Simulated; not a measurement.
# C6H12 (4-methyl-1-pentene): SVWN5/6-31G(d) (spherical functions)

What is the electronic atomisation energy of C6H12 (4-methyl-1-pentene) at SVWN5/6-31G* (spherical functions)? 

The calculation is run with an electronic-structure code.

23 further runs of the same task are left out: 23 set aside as unsound or not needed. Runs told in other sessions of the task aren't counted.

## Step 1: Starting point

C6H12: 18 atoms, total charge 0, spin state singlet. As SMILES, `C=CCC(C)C`. Geometry: relaxed at PBE0-D4/def2-TZVP. This is one conformer, not always the lowest.

Some bond lengths: C1–C2 1.326 Å, C2–C3 1.492 Å, C3–C4 1.537 Å, C4–C5 1.522 Å, C4–C6 1.521 Å, C1–H7 1.086 Å, C1–H8 1.084 Å, C2–H9 1.088 Å, C3–H10 1.097 Å, C3–H11 1.095 Å, C4–H12 1.097 Å, C5–H13 1.093 Å, C5–H14 1.094 Å, C5–H15 1.093 Å, C6–H16 1.093 Å, C6–H17 1.093 Å. Some angles: C1–C2–C3 124.9°, C2–C3–C4 114.6°, C3–C4–C5 112.2°, C3–C4–C6 111.5°, C5–C4–C6 111.1°, C1–C2–H9 118.5°, C3–C2–H9 116.6°, C2–C1–H7 121.3°, C2–C1–H8 121.7°, C2–C3–H10 108.9°.

## Step 2: The energy at SVWN5/6-31G(d) (spherical functions)

run.yaml reads:

```yaml
crystal:
  periodic: [false, false, false]
  atoms:
    - {symbol: C, position_ang: [-0.598400, 0.083620, 2.505530]}
    - {symbol: C, position_ang: [0.304460, -0.007190, 1.538850]}
    - {symbol: C, position_ang: [0.262040, -0.993910, 0.419860]}
    - {symbol: C, position_ang: [0.104050, -0.372110, -0.976910]}
    - {symbol: C, position_ang: [1.264560, 0.546320, -1.333350]}
    - {symbol: C, position_ang: [-1.228550, 0.346760, -1.120500]}
    - {symbol: H, position_ang: [-1.455280, -0.582660, 2.542650]}
    - {symbol: H, position_ang: [-0.514230, 0.820320, 3.296260]}
    - {symbol: H, position_ang: [1.147120, 0.681370, 1.548820]}
    - {symbol: H, position_ang: [1.189020, -1.581000, 0.429080]}
    - {symbol: H, position_ang: [-0.559950, -1.696410, 0.592100]}
    - {symbol: H, position_ang: [0.114000, -1.209600, -1.685410]}
    - {symbol: H, position_ang: [1.275490, 1.437960, -0.700570]}
    - {symbol: H, position_ang: [2.226990, 0.040120, -1.217930]}
    - {symbol: H, position_ang: [1.186800, 0.884930, -2.369440]}
    - {symbol: H, position_ang: [-1.295770, 1.188000, -0.425420]}
    - {symbol: H, position_ang: [-2.066780, -0.322850, -0.909900]}
    - {symbol: H, position_ang: [-1.355550, 0.736340, -2.133740]}
basis:
  gaussian:
    orbitals: 6-31G_st_-spherical.json
hamiltonian:
  xc: {name: SVWN5}
accuracy: high
output: {orbitals: {seedname: orbitals}}
```

The basis set 6-31G* is read from a file made from the Basis Set Exchange's data (not shown).

On the command line:

```bash
$ dft run run.yaml --threads 1 --pin off --max-ram 3480MiB --events-out events.jsonl --progress --plain --runs-dir runs
```

Standard output:

```text
Warning: RAYON_NUM_THREADS=1 ignored (pool sized by the plan → 1); use --threads N
Functional definition: SVWN5
  name "SVWN5"
  exchange = slater_x
  correlation = vwn5_c
2832 factors; integrals over basis functions are off by at most 3.2e-9 eV
mean field evaluation 1: about -6339.6365 eV, gradient 8.0e1 eV
mean field evaluation 2: about -6320.5863 eV, gradient 1.1e2 eV
mean field evaluation 4: about -6355.5881 eV, gradient 1.1e1 eV
mean field evaluation 8: about -6355.8985 eV, gradient 1.6e-1 eV
mean field evaluation 16: about -6355.8986 eV, gradient 6.9e-6 eV
mean field -6355.89859112 eV, -233.5749650407 hartree, gradient 4.0e-8 eV, S^2 0.000000; 0 other end points of the search recorded, 0 dependent functions left out
reference -6355.89859393 eV, -233.5749651443 hartree; 24, 24 occupied and 84, 84 virtual orbitals, 2832 factors
Total energy: -6355.89859393 eV, -233.5749651443 hartree
```

Wall time 8.4 s (1 thread of Arm Neoverse V2, shared host); peak memory 0.37 GiB.

## Step 3: The C atom at the same level

run.yaml reads:

```yaml
crystal:
  periodic: [false, false, false]
  atoms:
    - {symbol: C, position_ang: [0.000000, 0.000000, 0.000000]}
basis:
  gaussian:
    orbitals: 6-31G_st_-spherical.json
magnetization:
  spin_polarized: true
  initial_magnetization: 2
hamiltonian:
  xc: {name: SVWN5}
accuracy: high
```

The basis set 6-31G* is read from a file made from the Basis Set Exchange's data (not shown).

On the command line:

```bash
$ dft run run.yaml --threads 1 --pin off --max-ram 3480MiB --events-out events.jsonl --progress --plain --runs-dir runs
```

Standard output:

```text
Warning: RAYON_NUM_THREADS=1 ignored (pool sized by the plan → 1); use --threads N
[... 4 set-up lines as earlier in the session ...]
96 factors; integrals over basis functions are off by at most 1.1e-9 eV
mean field evaluation 1: about -1018.9519 eV, gradient 4.3e0 eV
mean field evaluation 2: about -1018.9716 eV, gradient 4.3e0 eV
mean field evaluation 4: about -1019.0657 eV, gradient 1.1e0 eV
mean field evaluation 8: about -1019.0712 eV, gradient 4.1e-3 eV
mean field evaluation 16: about -1019.0089 eV, gradient 3.7e0 eV
mean field evaluation 32: about -1019.0712 eV, gradient 2.8e-6 eV
mean field -1019.07118891 eV, -37.4501754413 hartree, gradient 2.1e-8 eV, S^2 2.001383; 2 other end points of the search recorded, 0 dependent functions left out
reference -1019.07119001 eV, -37.4501754816 hartree; 4, 2 occupied and 10, 12 virtual orbitals, 96 factors
Total energy: -1019.07119001 eV, -37.4501754816 hartree
```

It took 0.24 s on 1 thread of Arm Neoverse V2, shared host.

## Step 4: The H atom, same level

run.yaml reads:

```yaml
crystal:
  periodic: [false, false, false]
  atoms:
    - {symbol: H, position_ang: [0.000000, 0.000000, 0.000000]}
basis:
  gaussian: {orbitals: "6-31G*"}
magnetization: {spin_polarized: true, initial_magnetization: 1}
hamiltonian: {xc: {name: SVWN5}}
accuracy: high
```

Run the same way, it converges to -0.47604 Eh (log not shown).

## Step 5: Summary of results

Level: SVWN5/6-31G* (spherical functions).

```
                     quantity          value
       molecule: total energy  -233.57497 Eh
        molecule: HOMO energy       -6.01 eV
        molecule: LUMO energy       -0.37 eV
      molecule: HOMO–LUMO gap        5.64 eV
         C atom: total energy   -37.45018 Eh
                 C atom: ⟨S²⟩          2.001
         H atom: total energy    -0.47604 Eh
                 H atom: ⟨S²⟩          0.750
electronic atomisation energy      86.025 eV
```

In words: Taking the molecule apart into free atoms costs 86.03 eV (1984 kcal/mol), before zero-point energy and without spin-orbit coupling.
